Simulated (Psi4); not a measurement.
# HF/def2-QZVPP (density fitting, core potential) run of HgF2 (SMILES [F][Hg][F])

What is the energy difference between two shapes of HgF2 at HF/def2-QZVPP (density fitting, core potential)? 

Program for the calculation: Psi4 1.11.

1 further run of the same task is left out (set aside as unsound or not needed).

### 1 The molecule

HgF2 has 3 atoms, charge 0, and is taken as a singlet. SMILES: `[F][Hg][F]`. Geometry: a GFN2-xTB relaxation, a rough one for these elements and not checked as a minimum.

Bond lengths: Hg1–F2 1.846 Å, Hg1–F3 1.845 Å. Angles: F2–Hg1–F3 177.5°.

### 2 The energy at HF/def2-QZVPP (density fitting, core potential)

f2hg.xyz reads:

```xyz
3
F2Hg
Hg    -0.022860    -0.013130    -0.000670
F     -0.006300    -0.015450     1.845330
F      0.029160     0.028590    -1.844660
```

calc.py reads:

```python
import psi4

psi4.set_memory(1600000000)
psi4.set_num_threads(1)
psi4.set_output_file('psi4.out', False)

with open('f2hg.xyz') as f:
    atoms = ''.join(f.readlines()[2:])
m = psi4.geometry('0 1\n' + atoms + 'symmetry c1')

psi4.set_options(dict(scf_type='df'))

e = psi4.energy("scf/def2-QZVPP", molecule=m)
print(f'total energy {e:.8f} hartree = {e * 27.211386:.5f} eV')
```

Started as:

```console
$ python calc.py
```

psi4.out, cut to the lines that bear on the results:

```text
[...]
    !!!  WARNING: ECP capability is in beta. Please check occupations closely.  !!!
[...]
  Running in c1 symmetry.
[...]
  Nuclear repulsion =  114.833294417889121
[...]
  Multiplicity = 1
[...]
  Nalpha       = 19
  Nbeta        = 19
[...]
    Number of basis functions: 202
[...]
   @DF-RHF iter   1:  -351.28406259342495   -1.14432e+00   3.32290e-03 ADIIS/DIIS
[...]
   @DF-RHF iter   8:  -351.47528360191274   -1.41450e-07   4.90281e-07 DIIS
[...]
    Orbital Energies [Eh]
    ---------------------
    Doubly Occupied:
       1A    -26.246608     2A    -26.246467     3A     -5.142950
       4A     -3.135928     5A     -3.130773     6A     -3.130773
       7A     -1.533983     8A     -1.513208     9A     -0.776237
      10A     -0.750938    11A     -0.750861    12A     -0.698160
      13A     -0.698160    14A     -0.617615    15A     -0.617570
      16A     -0.599643    17A     -0.552374    18A     -0.552220
      19A     -0.530566
[...]
  @DF-RHF Final Energy:  -351.47528360191274
   => Energetics <=
    Nuclear Repulsion Energy =            114.8332944178891211
    One-Electron Energy =                -778.1671500263308872
    Two-Electron Energy =                 311.8585720065290730
    Total Energy =                       -351.4752836019127358
[...]
 Multipole Moments:
 ------------------------------------------------------------------------------------
     Multipole            Electronic (a.u.)      Nuclear  (a.u.)        Total (a.u.)
 ------------------------------------------------------------------------------------
 L = 1.  Multiply by 2.5417464519 to convert [e a0] to [Debye]
 Dipole X            :          0.9613297           -0.8955069            0.0658228
 Dipole Y            :         -0.0255636            0.0227582           -0.0028054
 Dipole Z            :          0.0000000           -0.0000000            0.0000000
 Magnitude           :                                                    0.0658826
[...]
```

On the terminal:

```text
total energy -351.47528360 hartree = -9564.12961 eV
```

It took 3.3 s on 1 thread of INTEL XEON PLATINUM 8581C at 2.30GHz (Emerald Rapids), shared host; peak memory 0.35 GiB.

### 3 The distorted shape

f2hg.in reads:

```
memory 1600 MB

molecule mol {
  0 1
  Hg     0.006513    -0.023014    -0.018709
  F      0.028726    -0.028293     1.853941
  F      0.003948     0.014514    -1.817675
  units angstrom
  symmetry c1
}

set {
  reference rhf
  scf_type  df
}

e = energy('scf/def2-QZVPP')
```

Started as:

```console
$ psi4 f2hg.in f2hg.out -n 1
```

f2hg.out, cut to the lines that bear on the results:

```text
[...]
    !!!  WARNING: ECP capability is in beta. Please check occupations closely.  !!!
[...]
  Running in c1 symmetry.
[...]
  Nuclear repulsion =  115.470736981829518
[...]
  Multiplicity = 1
[...]
  Nalpha       = 19
  Nbeta        = 19
[...]
    Number of basis functions: 202
[...]
   @DF-RHF iter   1:  -351.28125503744491   -1.11935e+00   3.31861e-03 ADIIS/DIIS
[...]
   @DF-RHF iter   9:  -351.47174017132403   -4.66428e-08   2.46390e-07 DIIS
[...]
    Orbital Energies [Eh]
    ---------------------
    Doubly Occupied:
       1A    -26.253989     2A    -26.240159     3A     -5.142672
       4A     -3.136194     5A     -3.130163     6A     -3.130162
       7A     -1.542847     8A     -1.509347     9A     -0.780004
      10A     -0.754141    11A     -0.754123    12A     -0.697364
      13A     -0.697364    14A     -0.618721    15A     -0.618707
      16A     -0.600142    17A     -0.550925    18A     -0.550889
      19A     -0.529047
[...]
  @DF-RHF Final Energy:  -351.47174017132403
   => Energetics <=
    Nuclear Repulsion Energy =            115.4707369818295177
    One-Electron Energy =                -779.4111005039368365
    Two-Electron Energy =                 312.4686233507832753
    Total Energy =                       -351.4717401713240292
[...]
 Multipole Moments:
 ------------------------------------------------------------------------------------
     Multipole            Electronic (a.u.)      Nuclear  (a.u.)        Total (a.u.)
 ------------------------------------------------------------------------------------
 L = 1.  Multiply by 2.5417464519 to convert [e a0] to [Debye]
 Dipole X            :          0.4578955           -0.4274532            0.0304423
 Dipole Y            :          0.9890380           -0.8343304            0.1547075
 Dipole Z            :          0.0000000            0.0000000            0.0000000
 Magnitude           :                                                    0.1576742
[...]
```

Wall time 3.3 s (1 thread of INTEL XEON PLATINUM 8581C at 2.30GHz (Emerald Rapids), shared host); peak memory 0.36 GiB.

### 4 Results

Level: HF/def2-QZVPP (density fitting, core potential).

```
                              quantity          value
             first shape: total energy  -351.47528 Eh
            first shape: dipole moment         0.17 D
              first shape: HOMO energy      -14.44 eV
              first shape: LUMO energy        1.22 eV
            first shape: HOMO–LUMO gap       15.66 eV
         distorted shape: total energy  -351.47174 Eh
        distorted shape: dipole moment         0.40 D
          distorted shape: HOMO energy      -14.40 eV
          distorted shape: LUMO energy        1.29 eV
        distorted shape: HOMO–LUMO gap       15.68 eV
energy change with the atoms displaced       0.096 eV
```

**Reading.** With the atoms displaced the energy rises by 0.10 eV (9.3 kJ/mol). The first shape isn't relaxed at this level, so the change isn't measured from a minimum.
